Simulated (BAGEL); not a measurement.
**CH5FSSi (SMILES F[SiH2]CS) at HF/def2-SVP (density fitting with qzvpp-jkfit)**

Aim: the vertical singlet–triplet gap of CH5FSSi at HF/def2-SVP (density fitting with qzvpp-jkfit), from 2 runs. 

The results are computed with BAGEL 1.2.2.

### 1 The molecule

CH5FSSi has 9 atoms, charge 0, and is taken as a singlet. As SMILES, `F[SiH2]CS`. The coordinates come from a PBE0-D4/def2-TZVP relaxation. This is one conformer, not always the lowest.

Bond lengths: F1–Si2 1.604 Å, Si2–C3 1.863 Å, C3–S4 1.814 Å, Si2–H5 1.485 Å, Si2–H6 1.480 Å, C3–H7 1.094 Å, C3–H8 1.092 Å, S4–H9 1.343 Å. Some angles: F1–Si2–C3 108.0°, Si2–C3–S4 111.0°, F1–Si2–H5 107.1°, F1–Si2–H6 108.2°, C3–Si2–H5 111.5°, C3–Si2–H6 110.7°, Si2–C3–H7 108.7°, Si2–C3–H8 112.7°, S4–C3–H7 105.7°, S4–C3–H8 111.1°.

### 2 The energy at HF/def2-SVP (density fitting with qzvpp-jkfit)

calc.json

```json
{ "bagel" : [

{
  "title" : "molecule",
  "basis" : "svp",
  "df_basis" : "qzvpp-jkfit",
  "angstrom" : "true",
  "geometry" : [
    { "atom" : "F", "xyz" : [      -1.203900,       1.022400,      -1.148300 ] },
    { "atom" : "Si", "xyz" : [       0.301800,       0.797000,      -0.644100 ] },
    { "atom" : "C", "xyz" : [       0.354600,      -0.800100,       0.313200 ] },
    { "atom" : "S", "xyz" : [      -0.845400,      -0.782700,       1.674000 ] },
    { "atom" : "H", "xyz" : [       1.162300,       0.735300,      -1.853000 ] },
    { "atom" : "H", "xyz" : [       0.674300,       1.938000,       0.222400 ] },
    { "atom" : "H", "xyz" : [       1.336700,      -0.892800,       0.786300 ] },
    { "atom" : "H", "xyz" : [       0.215400,      -1.677900,      -0.321900 ] },
    { "atom" : "H", "xyz" : [      -1.907300,      -0.385700,       0.954300 ] }
  ]
},

{ "title" : "hf" },

{ "title" : "print", "file" : "orbitals.molden", "orbitals" : "true" }

]}
```

Launch:

```
$ BAGEL_NUM_THREADS=1 BAGEL calc.json > calc.out
```

The log of the run:

```text
* using 1 threads per process

  ===============================================================
  ===============================================================

  *** Geometry ***

  { "atom" : "F", "xyz" : [     -2.275041,      1.932056,     -2.169973 ] },
  { "atom" : "Si", "xyz" : [      0.570319,      1.506112,     -1.217173 ] },
  { "atom" : "C", "xyz" : [      0.670097,     -1.511970,      0.591862 ] },
  { "atom" : "S", "xyz" : [     -1.597574,     -1.479089,      3.163402 ] },
  { "atom" : "H", "xyz" : [      2.196429,      1.389516,     -3.501663 ] },
  { "atom" : "H", "xyz" : [      1.274242,      3.662289,      0.420275 ] },
  { "atom" : "H", "xyz" : [      2.525997,     -1.687147,      1.485892 ] },
  { "atom" : "H", "xyz" : [      0.407047,     -3.170771,     -0.608303 ] },
  { "atom" : "H", "xyz" : [     -3.604275,     -0.728867,      1.803366 ] },

  Number of auxiliary basis functions:      498

  Since a DF basis is specified, we compute 2- and 3-index integrals:
    o Being stored without compression. Storage requirement is 0.032 GB

  Number of basis functions:       89
  Number of electrons      :       50

    * METHOD: MOLECULE                             0.25

  *** RHF ***

  === Nuclear Repulsion ===
   221.2799463155

      * DIIS with orbital gradients will be used.

  === RHF iteration (svp) ===
      0       -826.25892987          0.01461182           0.10
      1       -826.36857973          0.00843730           0.09
      2       -826.40934209          0.00129965           0.09
      3       -826.41077653          0.00030887           0.09
      4       -826.41084213          0.00008119           0.09
      5       -826.41084790          0.00002029           0.09
      6       -826.41084839          0.00000626           0.09
      7       -826.41084845          0.00000148           0.09
      8       -826.41084845          0.00000061           0.09
      9       -826.41084845          0.00000026           0.09
     10       -826.41084845          0.00000008           0.09
     11       -826.41084845          0.00000003           0.09
     12       -826.41084845          0.00000001           0.09
     13       -826.41084845          0.00000000           0.09
    * SCF iteration converged.

    * Permanent dipole moment:
           (   -0.632534,     0.167669,     0.261181) a.u.

    * METHOD: HF                                   1.51

    * METHOD: PRINT                                0.01

  ===============================================================
```

It took 1.9 s on 1 thread of Arm Neoverse V2, shared host; peak memory 0.13 GiB.

### 3 The triplet at the same level

input.json

```json
{ "bagel": [

{
  "title": "molecule",
  "basis": "svp",
  "df_basis": "qzvpp-jkfit",
  "angstrom": true,
  "geometry": [
    { "atom": "F", "xyz": [   -1.203900,    1.022400,   -1.148300 ] },
    { "atom": "Si", "xyz": [    0.301800,    0.797000,   -0.644100 ] },
    { "atom": "C", "xyz": [    0.354600,   -0.800100,    0.313200 ] },
    { "atom": "S", "xyz": [   -0.845400,   -0.782700,    1.674000 ] },
    { "atom": "H", "xyz": [    1.162300,    0.735300,   -1.853000 ] },
    { "atom": "H", "xyz": [    0.674300,    1.938000,    0.222400 ] },
    { "atom": "H", "xyz": [    1.336700,   -0.892800,    0.786300 ] },
    { "atom": "H", "xyz": [    0.215400,   -1.677900,   -0.321900 ] },
    { "atom": "H", "xyz": [   -1.907300,   -0.385700,    0.954300 ] }
  ]
},
{
  "title": "uhf",
  "nopen": 2
},
{
  "title": "print",
  "file": "orbitals.molden",
  "orbitals": true
}

]}
```

Launch:

```
$ BAGEL_NUM_THREADS=1 BAGEL input.json > input.out
```

The log of the run:

```text
* using 1 threads per process

  ===============================================================
  ===============================================================

  *** Geometry ***

  { "atom" : "F", "xyz" : [     -2.275041,      1.932056,     -2.169973 ] },
  { "atom" : "Si", "xyz" : [      0.570319,      1.506112,     -1.217173 ] },
  { "atom" : "C", "xyz" : [      0.670097,     -1.511970,      0.591862 ] },
  { "atom" : "S", "xyz" : [     -1.597574,     -1.479089,      3.163402 ] },
  { "atom" : "H", "xyz" : [      2.196429,      1.389516,     -3.501663 ] },
  { "atom" : "H", "xyz" : [      1.274242,      3.662289,      0.420275 ] },
  { "atom" : "H", "xyz" : [      2.525997,     -1.687147,      1.485892 ] },
  { "atom" : "H", "xyz" : [      0.407047,     -3.170771,     -0.608303 ] },
  { "atom" : "H", "xyz" : [     -3.604275,     -0.728867,      1.803366 ] },

  Number of auxiliary basis functions:      498

  Since a DF basis is specified, we compute 2- and 3-index integrals:
    o Being stored without compression. Storage requirement is 0.032 GB

  Number of basis functions:       89
  Number of electrons      :       50

    * METHOD: MOLECULE                             0.25

  *** Open-shell HF ***

  === Nuclear Repulsion ===
   221.2799463155

      * DIIS with orbital gradients will be used.

  === UHF iteration (svp) ===
      0       -826.01104422          0.02973305           0.19
      1       -826.14257764          0.01743855           0.20
      2       -826.18115388          0.01033501           0.20
      3       -826.19977533          0.00150758           0.20
      4       -826.20384022          0.00079283           0.19
      5       -826.20532487          0.00051818           0.19
      6       -826.20627843          0.00024861           0.19
      7       -826.20648257          0.00017955           0.19
      8       -826.20668928          0.00014096           0.19
      9       -826.20680493          0.00010826           0.20
     10       -826.20688333          0.00007929           0.20
     11       -826.20695169          0.00006122           0.19
     12       -826.20700249          0.00003227           0.19
     13       -826.20700778          0.00002210           0.19
     14       -826.20701252          0.00001607           0.19
     15       -826.20701453          0.00001115           0.19
     16       -826.20701569          0.00000720           0.19
     17       -826.20701614          0.00000355           0.19
     18       -826.20701627          0.00000222           0.19
     19       -826.20701632          0.00000108           0.19
     20       -826.20701633          0.00000067           0.19
     21       -826.20701633          0.00000059           0.20
     22       -826.20701634          0.00000035           0.20
     23       -826.20701634          0.00000027           0.19
     24       -826.20701634          0.00000014           0.19
     25       -826.20701634          0.00000008           0.19
     26       -826.20701634          0.00000004           0.19
     27       -826.20701634          0.00000002           0.19
     28       -826.20701634          0.00000001           0.19
     29       -826.20701634          0.00000000           0.19
    * SCF iteration converged.

    * S^2 (UHF) is 2.0220

    * Permanent dipole moment:
           (   -0.212507,     0.316217,    -0.256520) a.u.

    * METHOD: UHF                                  6.03

    * METHOD: PRINT                                0.01

  ===============================================================
```

It took 6.6 s on 1 thread of Arm Neoverse V2, shared host; peak memory 0.13 GiB.

### 4 Outcome

At HF/def2-SVP (density fitting with qzvpp-jkfit):

```
                                        quantity          value
                           singlet: total energy  -826.41085 Eh
                          singlet: dipole moment         1.79 D
                            singlet: HOMO energy       -9.77 eV
                            singlet: LUMO energy        4.02 eV
                          singlet: HOMO–LUMO gap       13.79 eV
                           triplet: total energy  -826.20702 Eh
                          triplet: dipole moment         1.17 D
                                   triplet: ⟨S²⟩          2.022
vertical energy of the triplet above the singlet       5.547 eV
```

**Reading.** At this shape the triplet lies 5.55 eV (535 kJ/mol) above the singlet.
